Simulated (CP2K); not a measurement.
# GeH4 (SMILES [GeH4]): PM3

Aim: the vertical ionisation energy of GeH4 at PM3, from 2 runs. 

Program for the calculation: CP2K 2026.2.

7 further runs of the same task are left out: 2 that didn't finish, 5 set aside as unsound or not needed.

## 1. The structure to begin with

GeH4: 5 atoms, total charge 0, spin state singlet. As SMILES, `[GeH4]`. The coordinates come from a PBE0-D4/def2-TZVP relaxation.

Bond lengths: Ge1–H2 1.534 Å, Ge1–H3 1.534 Å, Ge1–H4 1.534 Å, Ge1–H5 1.534 Å. Angles: H2–Ge1–H3 109.5°, H2–Ge1–H4 109.5°, H2–Ge1–H5 109.5°, H3–Ge1–H4 109.5°, H3–Ge1–H5 109.5°, H4–Ge1–H5 109.5°.

## 2. The energy at PM3

The input, molecule.xyz:

```xyz
5

Ge     0.000100     0.000100     0.000000
H      1.148100    -0.756300     0.680600
H     -1.238800    -0.030000     0.904200
H     -0.329200    -0.669100    -1.340600
H      0.419800     1.455400    -0.244100
```

The input, calc.inp:

```
&FORCE_EVAL
  METHOD QS
  &DFT
    &QS
      METHOD PM3
      EPS_DEFAULT 1.0E-10
      &SE
        &COULOMB
          CUTOFF [angstrom] 50
          RC_RANGE [angstrom] 0
        &END
        &EXCHANGE
          CUTOFF [angstrom] 50
          RC_RANGE [angstrom] 0
        &END
      &END
    &END
    &POISSON
      PERIODIC NONE
      POISSON_SOLVER ANALYTIC
    &END
    &SCF
      SCF_GUESS ATOMIC
      EPS_SCF 1.0E-06
      MAX_SCF 40
      &OT
        MINIMIZER DIIS
        PRECONDITIONER FULL_SINGLE_INVERSE
      &END
      &OUTER_SCF
        EPS_SCF 1.0E-06
        MAX_SCF 8
      &END
    &END
    &PRINT
      &MOMENTS
        PERIODIC F
        REFERENCE COM
        MAX_MOMENT 1
      &END
      &MO_CUBES
        NLUMO 5
        NHOMO -1
        WRITE_CUBE F
      &END
      &HIRSHFELD OFF
      &END
    &END
  &END
  &SUBSYS
    &CELL
      ABC 18.4 18.2 18.2
      PERIODIC NONE
    &END
    &TOPOLOGY
      COORD_FILE_NAME molecule.xyz
      COORD_FILE_FORMAT XYZ
      &CENTER_COORDINATES
      &END
    &END
  &END
&END

&GLOBAL
  PROJECT calc
  RUN_TYPE ENERGY
  PRINT_LEVEL MEDIUM
&END
```

The run is started by

```
$ OMP_NUM_THREADS=1 cp2k.psmp calc.inp > calc.out
```

Output, cut to the lines that bear on the results:

```text
CP2K| version string:                                       CP2K version 2026.2
[...]
 GLOBAL| Method name                                                        CP2K
[...]
 GLOBAL| Run type                                                         ENERGY
[...]
                             - Atoms:                                          5
[...]
                             - Spherical basis functions:                      8
[...]
 Number of electrons:                                                          8
[...]
     1 OT DIIS     0.80E-01    0.0     0.47143085        -4.0722036310 -4.07E+00
[...]
    33 OT DIIS     0.80E-01    0.0     0.00000071        -5.4319991019 -3.53E-11
  *** SCF run converged in    33 steps ***
  Core-core repulsion energy [eV]:                            134.79001400453498
  Core Hamiltonian energy [eV]:                              -201.47376997631881
  Two-electron integral energy [eV]:                         -162.25691339694572
  Electronic energy [eV]:                                    -282.60222667479167
  Total energy [eV]:                                         -147.81221267025668
  Atomic reference energy [eV]:                               149.22739714221802
  Heat of formation [kcal/mol]:                                32.63493179228463
[...]
 SE_DIPOLE| Moment [Debye]          0.00012524       0.00002514       0.00002161
 SE_DIPOLE| Derivative [a.u.]       0.00000000       0.00000000       0.00000000
 *** WARNING in qs_scf_post_se.F:140 :: Printing of MO cube files not ***
 *** implemented for Semi-Empirical method.                           ***
 ENERGY| Total FORCE_EVAL ( QS ) energy [hartree]             -5.431999101899512
[...]
```

Run time: 0.38 s. Hardware: 1 thread of Arm Neoverse V2, shared host.

## 3. The doublet cation at the same level

molecule.xyz is that of step 2.

The input, molecule.inp:

```
&GLOBAL
   PROJECT molecule
   RUN_TYPE ENERGY
   PRINT_LEVEL MEDIUM
&END GLOBAL

&FORCE_EVAL
   METHOD Quickstep
   &DFT
      CHARGE 1
      MULTIPLICITY 2
      LSD T
      &QS
         METHOD PM3
         EPS_DEFAULT 1.0E-10
         &SE
            &COULOMB
               CUTOFF [angstrom] 50
               RC_RANGE [angstrom] 0
            &END COULOMB
            &EXCHANGE
               CUTOFF [angstrom] 50
               RC_RANGE [angstrom] 0
            &END EXCHANGE
         &END SE
      &END QS
      &POISSON
         PERIODIC NONE
         POISSON_SOLVER ANALYTIC
      &END POISSON
      &SCF
         SCF_GUESS ATOMIC
         EPS_SCF 1.0E-06
         MAX_SCF 40
         &OT ON
            MINIMIZER DIIS
            PRECONDITIONER FULL_SINGLE_INVERSE
         &END OT
         &OUTER_SCF
            EPS_SCF 1.0E-06
            MAX_SCF 8
         &END OUTER_SCF
      &END SCF
      ! extra output
      &PRINT
         &MOMENTS
            PERIODIC F
            REFERENCE COM
            MAX_MOMENT 1
         &END MOMENTS
         &MO_CUBES
            NLUMO 5
            NHOMO -1
            WRITE_CUBE F
         &END MO_CUBES
         &HIRSHFELD OFF
         &END HIRSHFELD
      &END PRINT
   &END DFT
   &SUBSYS
      ! box in angstrom
      &CELL
         ABC [angstrom] 18.4 18.2 18.2
         PERIODIC NONE
      &END CELL
      &TOPOLOGY
         COORD_FILE_NAME molecule.xyz
         COORD_FILE_FORMAT XYZ
         &CENTER_COORDINATES
         &END CENTER_COORDINATES
      &END TOPOLOGY
   &END SUBSYS
&END FORCE_EVAL
```

The run is started by

```
$ OMP_NUM_THREADS=1 cp2k.psmp -i molecule.inp > molecule.out 2>&1
```

Output, cut to the lines that bear on the results:

```text
CP2K| version string:                                       CP2K version 2026.2
[...]
 GLOBAL| Method name                                                        CP2K
[...]
 GLOBAL| Run type                                                         ENERGY
[...]
                             - Atoms:                                          5
[...]
                             - Spherical basis functions:                      8
[...]
 Number of electrons:                                                          4
[...]
     1 OT DIIS     0.80E-01    0.0     0.22008166        -3.9410354947 -3.94E+00
[...]
    22 OT DIIS     0.80E-01    0.0     0.00000078        -4.9961418690 -1.77E-10
  *** SCF run converged in    22 steps ***
  Core-core repulsion energy [eV]:                            134.79001400453498
  Core Hamiltonian energy [eV]:                              -176.72094512996648
  Two-electron integral energy [eV]:                         -188.04200614937753
  Electronic energy [eV]:                                    -270.74194820465522
  Total energy [eV]:                                         -135.95193420012026
  Atomic reference energy [eV]:                               149.22739714221802
  Heat of formation [kcal/mol]:                               306.13947242222139
[...]
 SE_DIPOLE| Moment [Debye]          1.40287773       0.03418966      -1.02365067
 SE_DIPOLE| Derivative [a.u.]       0.00000000       0.00000000       0.00000000
 *** WARNING in qs_scf_post_se.F:140 :: Printing of MO cube files not ***
 *** implemented for Semi-Empirical method.                           ***
 ENERGY| Total FORCE_EVAL ( QS ) energy [hartree]             -4.996141869034862
[...]
```

Run time: 0.81 s. Hardware: 1 thread of Arm Neoverse V2, shared host.

## 4. What came out

Level: PM3.

| quantity | value |
| --- | --- |
| singlet GeH4: total energy | -5.43200 Eh |
| singlet GeH4: dipole moment | 0.00 D |
| singlet GeH4: heat of formation | 32.6 kcal/mol |
| doublet cation: total energy | -4.99614 Eh |
| doublet cation: heat of formation | 306.1 kcal/mol |
| vertical ionisation energy (to the doublet cation) | 11.860 eV |

What this shows: Removing an electron at fixed nuclei costs 11.86 eV (274 kcal/mol).
